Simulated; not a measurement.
# Sn2Ge62 defect cell: relaxing cell and atoms, part 2 of 3

The task, for Sn2Ge62 defect cell: 3 runs in a chain (relaxing cell and atoms).

DFT PBEsol, scalar-relativistic, plane waves, PAW, and further levels as typed in the inputs. Earlier steps stand in the parts before.

## 3. Relaxing cell and atoms: r2SCAN

Against the reference cell of the series, the lattice is replaced; atoms are rattled by 0.01 Å.

input.yaml reads:

```yaml
crystal:
  lattice:
    - [11.349, 0.0, 0.0]
    - [0.0, 11.349, 0.0]
    - [0.0, 0.0, 11.349]
  atoms:
    - { symbol: Sn, position: [0.0003887809, 0.7497084588, 0.2521418373] }
    - { symbol: Sn, position: [-0.0002221272, 9.65811e-05, 0.5013943793] }
    - { symbol: Ge, position: [-0.0008011564, -0.0005213117, 0.0001653037] }
    - { symbol: Ge, position: [-0.0002906599, 0.2489490135, 0.2498194762] }
    - { symbol: Ge, position: [0.2496838233, 0.0005317399, 0.2485330967] }
    - { symbol: Ge, position: [0.2493830478, 0.2510145308, 0.0016365592] }
    - { symbol: Ge, position: [0.1236684469, 0.1255681976, 0.1241359522] }
    - { symbol: Ge, position: [0.1242449968, 0.3742317568, 0.3746277135] }
    - { symbol: Ge, position: [0.3758779979, 0.1256277392, 0.3750521141] }
    - { symbol: Ge, position: [0.3746798741, 0.3750028979, 0.124906661] }
    - { symbol: Ge, position: [0.000698787, 0.2494435002, 0.7499945414] }
    - { symbol: Ge, position: [0.2499109458, -4.60905e-05, 0.7502195944] }
    - { symbol: Ge, position: [0.2501741652, 0.2511761817, 0.4999234509] }
    - { symbol: Ge, position: [0.1263759206, 0.1247305022, 0.6245790542] }
    - { symbol: Ge, position: [0.1250887639, 0.3753131892, 0.8752375649] }
    - { symbol: Ge, position: [0.376138394, 0.1260039149, 0.8754356687] }
    - { symbol: Ge, position: [0.3747036424, 0.3749113452, 0.6262453943] }
    - { symbol: Ge, position: [0.0001949547, 0.498845032, -0.0006076] }
    - { symbol: Ge, position: [0.2494911329, 0.5010152478, 0.2499055741] }
    - { symbol: Ge, position: [0.251991459, 0.7505785703, 0.0001099716] }
    - { symbol: Ge, position: [0.1246160861, 0.6258566211, 0.124787901] }
    - { symbol: Ge, position: [0.1242738361, 0.8755006016, 0.3750112418] }
    - { symbol: Ge, position: [0.3760477229, 0.6249351544, 0.3724802291] }
    - { symbol: Ge, position: [0.3756955383, 0.873345457, 0.1263558517] }
    - { symbol: Ge, position: [0.001604868, 0.4996237277, 0.4989737405] }
    - { symbol: Ge, position: [-0.0012310107, 0.7507689264, 0.7498219066] }
    - { symbol: Ge, position: [0.2494727642, 0.4997855144, 0.7518402632] }
    - { symbol: Ge, position: [0.2503056827, 0.750657086, 0.5006845604] }
    - { symbol: Ge, position: [0.1258973664, 0.6259351938, 0.6243739832] }
    - { symbol: Ge, position: [0.1248103905, 0.8743296675, 0.8743733693] }
    - { symbol: Ge, position: [0.3760058223, 0.6245578857, 0.874930257] }
    - { symbol: Ge, position: [0.3743895265, 0.8744771321, 0.625694544] }
    - { symbol: Ge, position: [0.4996075161, -0.0004248129, 0.0004348909] }
    - { symbol: Ge, position: [0.5004409969, 0.2506982312, 0.2501504665] }
    - { symbol: Ge, position: [0.7484547177, 0.0005553762, 0.2504390953] }
    - { symbol: Ge, position: [0.7508971166, 0.249254147, 0.0022211716] }
    - { symbol: Ge, position: [0.6239141016, 0.1256405439, 0.1250404928] }
    - { symbol: Ge, position: [0.6245707704, 0.3757191227, 0.3747520221] }
    - { symbol: Ge, position: [0.8729420021, 0.1239714702, 0.3754032585] }
    - { symbol: Ge, position: [0.8769719496, 0.3736948108, 0.1249850689] }
    - { symbol: Ge, position: [0.501278292, 0.0005347346, 0.4996690274] }
    - { symbol: Ge, position: [0.4987470927, 0.2484305654, 0.7493409941] }
    - { symbol: Ge, position: [0.7496753815, -0.0019817765, 0.7485076438] }
    - { symbol: Ge, position: [0.7502675553, 0.2496396226, 0.4993348924] }
    - { symbol: Ge, position: [0.6246409206, 0.124283968, 0.6258172669] }
    - { symbol: Ge, position: [0.6264450208, 0.376827135, 0.8756254277] }
    - { symbol: Ge, position: [0.8756583422, 0.1262891845, 0.8765318079] }
    - { symbol: Ge, position: [0.8762910432, 0.3760681852, 0.6244407855] }
    - { symbol: Ge, position: [0.4985904498, 0.50077289, -8.2679e-05] }
    - { symbol: Ge, position: [0.4999509463, 0.7492163003, 0.2488536863] }
    - { symbol: Ge, position: [0.7512354979, 0.5004098167, 0.2490615626] }
    - { symbol: Ge, position: [0.7503440132, 0.750269275, 0.0004598198] }
    - { symbol: Ge, position: [0.6269678129, 0.6249694228, 0.1238724794] }
    - { symbol: Ge, position: [0.625032199, 0.8744304727, 0.3754833623] }
    - { symbol: Ge, position: [0.8751855163, 0.6253053148, 0.3745003514] }
    - { symbol: Ge, position: [0.8753645068, 0.8745503956, 0.1254557753] }
    - { symbol: Ge, position: [0.4997347739, 0.4990145331, 0.5004392666] }
    - { symbol: Ge, position: [0.499377836, 0.751272254, 0.7503903042] }
    - { symbol: Ge, position: [0.7504121114, 0.5000892984, 0.7499477029] }
    - { symbol: Ge, position: [0.7478969973, 0.7510768971, 0.4992828337] }
    - { symbol: Ge, position: [0.6258425957, 0.6244373861, 0.6248738863] }
    - { symbol: Ge, position: [0.6248024585, 0.8740849456, 0.8748487012] }
    - { symbol: Ge, position: [0.8754197252, 0.6246350531, 0.873886172] }
    - { symbol: Ge, position: [0.8744949198, 0.8752201228, 0.6260108398] }
scf:
  occupations: { method: gaussian, width: 0.05 }
output:
  forces: true
  stress: false
  eigenvalues: true
hamiltonian:
  xc: r2scan
relax:
  f_tol: 0.01
  max_steps: 80
  cell: { stress_tol: 0.03, fix: [shape] }
kpoints:
  mp_grid: { grid: [2, 2, 2] }
```

Started as:

```console
dft run input.yaml --threads 8 --pin off --max-ram 16384MiB --backend cpu --events-out ev --progress --plain --runs-dir out
```

Standard output:

```text
Warning: RAYON_NUM_THREADS=8 ignored (pool sized by the plan → 8); use --threads N
[... 2 set-up lines as earlier in the session ...]
Pseudopotential: Sn, paw, valence charge 14, recommended cutoff 500 eV (meta_gga), Sn.paw
Pseudopotential: Ge, paw, valence charge 14, recommended cutoff 500 eV (meta_gga), Ge.paw
Functional definition: r2SCAN
  parameter k0 = 0.174
  parameter k1 = 0.065
  parameter a1 = 4.9479
  exchange = r2scan_x(k0 = k0, k1 = k1, a1 = a1)
  correlation = r2scan_c
Crystal: 64 atoms, lattice volume = 1461.749 Å³
Basis set: ecut = 500 eV, 37193 PW (Γ), exchange–correlation on 360×360×360 points (64 copies of the dense FFT grid, shifted against one another)
Bands: 538, of which v1, the nominal top of the filled ones, is band 448 counted from 1 (447 counted from 0)
[... 2 set-up lines as earlier in the session ...]
k-points: 8
[... 3 set-up lines as earlier in the session ...]
PAW frozen core: Sn, regenerated for the run's functional (the file was generated under x = pbe(κ = 0.804, μ = 0.2195149727645171), c = pbe(β = 0.06672455060314922))
PAW frozen core: Ge, regenerated for the run's functional (the file was generated under x = pbe(κ = 0.804, μ = 0.2195149727645171), c = pbe(β = 0.06672455060314922))
PAW one-centre angular grid: Sn, 590 points (default); XC on 249 of its mesh's 2787 points in the sphere
PAW one-centre angular grid: Ge, 590 points (default); XC on 160 Gauss nodes
[... 2 set-up lines as earlier in the session ...]
Functional: x = r2scan, c = r2scan; τ floored in thin density (d = 2e-4 eV/Å³)
SCF iter   1: F=—  HF=-278855.281701 eV  |F-HF|=—  |Δ(HF+E_count)|=         —  Δρ=6.66e-3  dr2=2.13e-1  dr2_τ=1.55e-1  ethr=1.77e-3  ⟨swp⟩=6.0  Hψ=15135  notcnv=0  defer=9
preconditioner: auto → Resta (q_TF=auto, 2.515 Å⁻¹)  ε∞=2.6  [insulator: Δε(μ)=0.291 eV  Ē_g=23.290 eV  σ=0.050 eV  W_gap=1.00  n_scr=388 (ndim 8)  ℏωp=29.1 eV  f_vac=0.075  D(μ)=0.00/eV (n_scr^D=0)  ε∞_Penn≈2.6]
SCF iter   2: F=—  HF=-278855.599472 eV  |F-HF|=—  |Δ(HF+E_count)|=   3.18e-1  Δρ=1.56e-3  dr2=1.40e-2  dr2_τ=8.24e-4  ethr=2.38e-5  ⟨swp⟩=2.0  Hψ=8591  notcnv=0  defer=665
SCF iter   3: F=—  HF=-278855.599516 eV  |F-HF|=—  |Δ(HF+E_count)|=   4.40e-5  Δρ=1.16e-3  dr2=6.21e-3  dr2_τ=7.54e-5  ethr=1.56e-6  ⟨swp⟩=2.0  Hψ=7173  notcnv=0  defer=665
SCF iter   4: F=—  HF=-278855.600908 eV  |F-HF|=—  |Δ(HF+E_count)|=   1.39e-3  Δρ=7.35e-5  dr2=4.15e-4  dr2_τ=2.42e-6  ethr=6.93e-7  ⟨swp⟩=2.0  Hψ=4663  notcnv=0  defer=665
SCF iter   5: F=—  HF=-278855.600816 eV  |F-HF|=—  |Δ(HF+E_count)|=   9.14e-5  Δρ=3.02e-5  dr2=5.06e-5  dr2_τ=3.52e-7  ethr=4.64e-8  ⟨swp⟩=2.0  Hψ=7223  notcnv=0  defer=665
SCF iter   6: F=—  HF=-278855.600965 eV  |F-HF|=—  |Δ(HF+E_count)|=   1.49e-4  Δρ=1.32e-5  dr2=2.54e-6  dr2_τ=3.61e-8  ethr=5.65e-9  ⟨swp⟩=2.0  Hψ=7223  notcnv=0  defer=665
SCF iter   7: F=—  HF=-278855.600966 eV  |F-HF|=—  |Δ(HF+E_count)|=   9.22e-7  Δρ=5.34e-6  dr2=3.60e-7  dr2_τ=5.87e-9  ethr=2.84e-10  ⟨swp⟩=2.0  Hψ=6703  notcnv=0  defer=665
SCF iter   8: F=-278855.600966 eV  HF=-278855.600966 eV  |F-HF|=9.49e-9  |Δ(HF+E_count)|=   3.10e-8  Δρ=1.08e-6  dr2=1.86e-8  dr2_τ=4.07e-10  ethr=1.12e-11  ⟨swp⟩=11.8  Hψ=22038  notcnv=0
SCF 1 converged in 8 iterations: F = -278855.600966 eV  dr2 = 1.86e-8
relax step   1: F+E_penalty+E_count = -278855.60096600 eV  Δ(F+E_penalty+E_count) = +0.000e0 eV  max|allowed force component| = 2.102e0 eV/Å  Δτ_max = 0.0000 Å  P = +1.322 GPa  Ω = 1461.749 Å³  fix = [alpha, beta, gamma, b/a, c/a]  reactions: b/a -0.002, c/a +0.002 GPa; alpha +0.079, beta +0.004, gamma -0.074 GPa/rad  (8 SCF iters, dr2 threshold 1.00e-7 eV, accepted)
[... 14 lines left out ...]
relax step   2: F+E_penalty+E_count = -278856.49444893 eV  Δ(F+E_penalty+E_count) = -8.935e-1 eV  max|allowed force component| = 3.603e-1 eV/Å  Δτ_max = 0.1960 Å  P = -0.179 GPa  Ω = 1486.421 Å³  energy of the carried Pulay correction = -7.501e-3 eV  fix = [alpha, beta, gamma, b/a, c/a]  reactions: b/a -0.005, c/a -0.005 GPa; alpha -0.001, beta -0.003, gamma -0.006 GPa/rad  (7 SCF iters, dr2 threshold 6.40e-6 eV, accepted)
[... 21 lines left out ...]
relax step   4: F+E_penalty+E_count = -278856.58846479 eV  Δ(F+E_penalty+E_count) = -1.776e-3 eV  max|allowed force component| = 4.386e-3 eV/Å  Δτ_max = 0.0135 Å  P = -0.000 GPa  Ω = 1482.960 Å³  energy of the carried Pulay correction = -6.456e-3 eV  fix = [alpha, beta, gamma, b/a, c/a]  reactions: b/a -0.007, c/a -0.007 GPa; alpha +0.010, beta +0.000, gamma +0.000 GPa/rad  (6 SCF iters, dr2 threshold 2.09e-7 eV, accepted)
[... 11 lines left out ...]
relax step   5: F+E_penalty+E_count = -278856.59509468 eV  Δ(F+E_penalty+E_count) = -6.630e-3 eV  max|allowed force component| = 4.391e-3 eV/Å  Δτ_max = 0.0000 Å  P = +0.003 GPa  Ω = 1482.960 Å³  fix = [alpha, beta, gamma, b/a, c/a]  reactions: b/a -0.007, c/a -0.007 GPa; alpha +0.010, beta +0.000, gamma +0.000 GPa/rad  stress off target by 2.54e-3 GPa on what of the cell is left free  SCF on the basis re-selected at this cell (its energy is not comparable with the rows above)  (7 SCF iters)
[... 1 line left out ...]
SCF converged after 7 iterations
Free energy (F): -278856.595095 eV
Harris-Foulkes:  -278856.595095 eV  (|F-HF|=2.91e-10)
Internal energy: -278856.594838 eV  (E = F + TS)
E sigma→0 (E₀):  -278856.594966 eV
Entropy (-TS):   -0.000257 eV (-0.004 meV/atom)
Fermi energy:    8.367597 eV
--- Per-component energies (eV) ---
  E_band       = -10198.909033
  E_kinetic    = 7254.788939
  E_local      = -156254.507242  (includes V_loc(G=0)·N_el)
  E_nonlocal   = 25974.150255
  E_hartree    = 68959.562626
  E_xc         = -5030.601288
  E_vxc        = -4415.438796  (∫ρ·V_xc dr)
  E_paw        = -134439.978795  (= ΣΔE_a)
  E_vpaw       = -20926.599051  (= ΣTr[D̂ρ^β])
  E_aug_tail   = 0.000995  (compensation charges beyond the density's cutoff)
  E_vtau       = 249.570853  (kinetic-family band-sum trace: ∫τ·v_τ [+ j·A + Jᵃ·Aᵃ] dr)
  E_ewald      = -85254.163492
  E_core_change = -65.846837  (= ΣΔE_core)
  E_smearing   = -0.000257  (= −TS)
  E_closure    = 0.000000  (closes the sum)
  Σ components = -278856.595095   (vs F -278856.595095, Δ=0.00e0)
--- Forces (eV/Å), atoms counted from 1 ---
  atom   1  Sn    -0.00329700     0.00339003     0.00356760
  atom   2  Sn    -0.00376241    -0.00348979    -0.00305144
  atom   3  Ge    -0.00022519     0.00066528    -0.00121201
  atom   4  Ge    -0.00032864     0.00128042    -0.00081922
  atom   5  Ge     0.00153413     0.00018467    -0.00034049
  atom   6  Ge     0.00009328     0.00062473    -0.00069914
  atom   7  Ge     0.00052064    -0.00048480     0.00080302
  atom   8  Ge    -0.00035435    -0.00019881     0.00007361
  atom   9  Ge     0.00030672    -0.00040301    -0.00068374
  atom  10  Ge    -0.00013053    -0.00071811    -0.00039542
  atom  11  Ge     0.00065844     0.00052434     0.00015543
  atom  12  Ge     0.00021220     0.00084263    -0.00021827
  atom  13  Ge    -0.00008768    -0.00025183     0.00116583
  atom  14  Ge     0.00332380    -0.00426573    -0.00403527
  atom  15  Ge     0.00034729    -0.00018875     0.00009717
  atom  16  Ge    -0.00000702     0.00039871     0.00044893
  atom  17  Ge    -0.00005336     0.00062790    -0.00002129
  atom  18  Ge     0.00089788    -0.00020036    -0.00005928
  atom  19  Ge     0.00019339     0.00031702    -0.00090558
  atom  20  Ge     0.00027780    -0.00103371     0.00041682
  atom  21  Ge     0.00324413     0.00414788     0.00439101
  atom  22  Ge     0.00292480    -0.00006830    -0.00032985
  atom  23  Ge     0.00044540     0.00062321     0.00073879
  atom  24  Ge     0.00022192     0.00068781     0.00061556
  atom  25  Ge     0.00025173    -0.00112782     0.00070234
  atom  26  Ge    -0.00009574    -0.00037178     0.00100312
  atom  27  Ge    -0.00003621    -0.00096803     0.00062893
  atom  28  Ge     0.00119457    -0.00051848     0.00032128
  atom  29  Ge     0.00055588     0.00086590    -0.00040541
  atom  30  Ge    -0.00044032     0.00015494    -0.00007317
  atom  31  Ge    -0.00018492    -0.00035021    -0.00090574
  atom  32  Ge     0.00028896    -0.00078220    -0.00057322
  atom  33  Ge    -0.00017362    -0.00169770    -0.00054850
  atom  34  Ge    -0.00002918     0.00053015     0.00144582
  atom  35  Ge    -0.00043185     0.00033529     0.00012863
  atom  36  Ge     0.00041212     0.00008512    -0.00038186
  atom  37  Ge    -0.00079509     0.00090306    -0.00093016
  atom  38  Ge    -0.00099332     0.00008879     0.00011581
  atom  39  Ge    -0.00081234     0.00038626     0.00169973
  atom  40  Ge    -0.00013550    -0.00087085    -0.00035424
  atom  41  Ge     0.00018720     0.00101987     0.00103534
  atom  42  Ge    -0.00051898     0.00001950    -0.00029358
  atom  43  Ge     0.00052870    -0.00088818    -0.00084743
  atom  44  Ge     0.00024770    -0.00115964    -0.00094067
  atom  45  Ge    -0.00051822    -0.00014462     0.00021418
  atom  46  Ge     0.00022629     0.00004636     0.00018559
  atom  47  Ge     0.00020395    -0.00001649     0.00108078
  atom  48  Ge    -0.00016201     0.00119489    -0.00039724
  atom  49  Ge    -0.00076821     0.00052692     0.00022590
  atom  50  Ge    -0.00024416    -0.00101507    -0.00098601
  atom  51  Ge     0.00047218     0.00070004     0.00106655
  atom  52  Ge     0.00019918     0.00078480     0.00072426
  atom  53  Ge    -0.00015380    -0.00024627     0.00016766
  atom  54  Ge     0.00042076     0.00002941    -0.00011482
  atom  55  Ge    -0.00100658     0.00001566    -0.00163326
  atom  56  Ge    -0.00148583    -0.00175760    -0.00033443
  atom  57  Ge    -0.00012961    -0.00046057    -0.00172048
  atom  58  Ge     0.00003921     0.00175923     0.00056100
  atom  59  Ge     0.00033707    -0.00068698     0.00047468
  atom  60  Ge    -0.00079551     0.00001472    -0.00012715
  atom  61  Ge    -0.00054424    -0.00104482     0.00134504
  atom  62  Ge    -0.00090458     0.00021995     0.00001286
  atom  63  Ge    -0.00005741    -0.00011817    -0.00106311
  atom  64  Ge    -0.00110919     0.00153256    -0.00021328
  max |Σ_I F_I| component: 5.28e-6 eV/Å
--- Stress (GPa, compression-positive) ---
        0.016076      -0.000047      -0.000006
       -0.000047      -0.004226      -0.009732
       -0.000006      -0.009732      -0.004224
  P = ⅓ Tr σ = 0.0025 GPa (0.025 kbar)
--- Band table (eV; the first three rows and the last of 8) ---
[... 4 lines left out ...]
--- Relaxed structure (4 steps of the walk, 4 accepted, 1 SCFs on fresh bases) ---
  F+E_penalty+E_count = -278856.59509468 eV   max|allowed force component| = 4.391e-3 eV/Å   (the final SCF, on the basis selected at the relaxed cell)
  cell:  # Å, volume = 1482.9599 Å³
    - [11.40363048085058, 1.3233004688931828e-144, 2.2836137129711705e-145]
    - [1.3233004688931828e-144, 11.40363048085058, -5.75284080218116e-144]
    - [2.2836137129711705e-145, -5.75284080218116e-144, 11.40363048085058]
  atoms:
    - { symbol: Sn, position: [0.000160879155374885, 0.7483601303174167, 0.24839844376762552] }
    - { symbol: Sn, position: [0.00015910713370163306, 0.0016612804596080242, 0.5016853549347912] }
    - { symbol: Ge, position: [-0.00027170716133132584, 0.0019813279794461485, -0.0018780123662847162] }
    - { symbol: Ge, position: [-0.0002703708628077276, 0.25192229419098416, 0.24808202799704498] }
    - { symbol: Ge, position: [0.25431110715626665, 0.0019066881650703477, 0.24814912113468998] }
    - { symbol: Ge, position: [0.2501557089937859, 0.24996470881385888, 0.00010018375645705689] }
    - { symbol: Ge, position: [0.12489301508319015, 0.12498673210384106, 0.12506471955858825] }
    - { symbol: Ge, position: [0.12480622514988605, 0.3750163232638789, 0.37504179023667694] }
    - { symbol: Ge, position: [0.37622106334113414, 0.12611778268689006, 0.37512219044458206] }
    - { symbol: Ge, position: [0.3760182220961117, 0.37400345589430867, 0.12510015074963907] }
    - { symbol: Ge, position: [0.00039225393619267206, 0.2518795117857282, 0.7519226895656689] }
    - { symbol: Ge, position: [0.2519575137137222, 0.0003175060511276197, 0.7520615626966014] }
    - { symbol: Ge, position: [0.2519697834597607, 0.25204264512035235, 0.5003388286476156] }
    - { symbol: Ge, position: [0.13151940066527226, 0.13229812751458714, 0.6323122807419734] }
    - { symbol: Ge, position: [0.12510875520527565, 0.375017385777895, 0.875040627480571] }
    - { symbol: Ge, position: [0.3760102963015547, 0.12495940904496522, 0.8760591031115016] }
    - { symbol: Ge, position: [0.37601712982435553, 0.37602546199741643, 0.625001719961113] }
    - { symbol: Ge, position: [0.00038236179437081095, 0.4981358366339241, -0.0018335186267044753] }
    - { symbol: Ge, position: [0.25195759446873384, 0.49799498662242453, 0.24973906737829757] }
    - { symbol: Ge, position: [0.2519651411203947, 0.7497207050248221, -0.0019786712714053986] }
    - { symbol: Ge, position: [0.13151657738621858, 0.6177354998900545, 0.11775323843487945] }
    - { symbol: Ge, position: [0.1388884253129576, 0.8750115509082562, 0.37504534395457173] }
    - { symbol: Ge, position: [0.37622004526014174, 0.623903460405786, 0.37496174845156854] }
    - { symbol: Ge, position: [0.3762266463117737, 0.8749356843643453, 0.12393947820061219] }
    - { symbol: Ge, position: [-0.00028111076909700824, 0.49809108360609555, 0.5020102581670766] }
    - { symbol: Ge, position: [-0.0002696452244603547, 0.7480375817097589, 0.7519629133814769] }
    - { symbol: Ge, position: [0.2501552032269162, 0.5000771546678787, 0.7499888181908557] }
    - { symbol: Ge, position: [0.25432137770740704, 0.7481247082282354, 0.5019372852434427] }
    - { symbol: Ge, position: [0.12489202988704848, 0.6250377564813315, 0.6250069367699747] }
    - { symbol: Ge, position: [0.12480814210160855, 0.8750118539486638, 0.8750401335275612] }
    - { symbol: Ge, position: [0.37601742624804807, 0.6250650001174797, 0.8740393936879937] }
    - { symbol: Ge, position: [0.3762244786658671, 0.875096701324766, 0.6261565202618534] }
    - { symbol: Ge, position: [0.5000216623743584, 5.7567992488106185e-5, -0.0001366806912318286] }
    - { symbol: Ge, position: [0.5000209942683495, 0.250189786144841, 0.2500029194010922] }
    - { symbol: Ge, position: [0.7458427822029595, 0.0023396316970172148, 0.24770839181468443] }
    - { symbol: Ge, position: [0.7500409506824541, 0.2501939939412193, -0.00012524535465329955] }
    - { symbol: Ge, position: [0.6228539371997953, 0.1262058200846065, 0.12385058927424489] }
    - { symbol: Ge, position: [0.623143067511619, 0.3750147222497221, 0.3750407147925961] }
    - { symbol: Ge, position: [0.868619066185493, 0.1313096583578314, 0.3683307629593656] }
    - { symbol: Ge, position: [0.8751592255910227, 0.37608551533722995, 0.12411442290909003] }
    - { symbol: Ge, position: [0.5001049532111569, 5.1957221324652416e-5, 0.5000817440264126] }
    - { symbol: Ge, position: [0.5001796139292528, 0.25000168593139294, 0.7500427378698955] }
    - { symbol: Ge, position: [0.7481672154860554, -0.00030670070111112936, 0.751803896359958] }
    - { symbol: Ge, position: [0.7481798485760897, 0.2517846714536793, 0.49972124273186563] }
    - { symbol: Ge, position: [0.6251310807076919, 0.12484563447696084, 0.6248622878573127] }
    - { symbol: Ge, position: [0.6251385771652118, 0.37501345217504184, 0.8750353607201494] }
    - { symbol: Ge, position: [0.8751475480012474, 0.12595317805506945, 0.8739720142477634] }
    - { symbol: Ge, position: [0.8751582303270651, 0.37393833219887695, 0.6259968973907082] }
    - { symbol: Ge, position: [0.5001847616643121, 0.5000103059389323, 4.5397651875473515e-5] }
    - { symbol: Ge, position: [0.5001092479336142, 0.7499722995795062, 0.2500063258656293] }
    - { symbol: Ge, position: [0.7481680704144459, 0.49825748886530147, 0.25036039477172817] }
    - { symbol: Ge, position: [0.7481814806690339, 0.7503458775765567, -0.001714868394952805] }
    - { symbol: Ge, position: [0.6251277962253834, 0.6251927635658904, 0.12520731118388315] }
    - { symbol: Ge, position: [0.6248930008064135, 0.8750110394637797, 0.37504688499841976] }
    - { symbol: Ge, position: [0.8686231275238204, 0.6187093413034126, 0.3817547361138234] }
    - { symbol: Ge, position: [0.8686391295476655, 0.8817285710237258, 0.1187484937797817] }
    - { symbol: Ge, position: [0.5000174671528118, 0.49982979790792026, 0.5000860658804817] }
    - { symbol: Ge, position: [0.500018971516232, 0.7499653209717015, 0.7502237068086816] }
    - { symbol: Ge, position: [0.7500343541507, 0.49985335226594246, 0.7502084700823419] }
    - { symbol: Ge, position: [0.7458591576824748, 0.7476898672183709, 0.50237871679991] }
    - { symbol: Ge, position: [0.6228489847582599, 0.6238305520115485, 0.6262197779316291] }
    - { symbol: Ge, position: [0.6231410393863189, 0.875010651334743, 0.8750424712496262] }
    - { symbol: Ge, position: [0.87515093574202, 0.6240751896173362, 0.8761189490583915] }
    - { symbol: Ge, position: [0.8686356070172961, 0.8683071902379448, 0.6313559143385864] }
```

It took 6.1 min on 8 threads of AMD EPYC 9R45 (Zen 5), shared host; peak memory 11 GiB.

Relaxation path:

| step | E - E(step 1) (eV/cell) | largest force component (eV/Å) | pressure (GPa) | volume (Å³) |
| --- | --- | --- | --- | --- |
| 1 | 0.0000 | 2.1017 | 1.32 | 1461.75 |
| 2 | -0.8935 | 0.3603 | -0.18 | 1486.42 |
| 3 | -0.9857 | 0.0578 | 0.04 | 1482.23 |
| 4 | -0.9875 | 0.0044 | 0.00 | 1482.96 |
| 5 | -0.9941 | 0.0044 | 0.00 | 1482.96 |

Step 1 is the start. Step 5 repeats the geometry before it on a plane-wave basis chosen anew for that cell, so its energy need not be comparable with the rows above.

|  | before | after | change |
| --- | --- | --- | --- |
| a (Å) | 11.349 | 11.404 | +0.5 % |
| b (Å) | 11.349 | 11.404 | +0.5 % |
| c (Å) | 11.349 | 11.404 | +0.5 % |
| volume (Å³/atom) | 22.84 | 23.17 | +1.5 % |
| shortest distance (Å) | 2.424 | 2.433 | +0.4 % |
| space group (0.01 Å) | P1 | Cmm2 | changed |

[end of part 2 of 3]
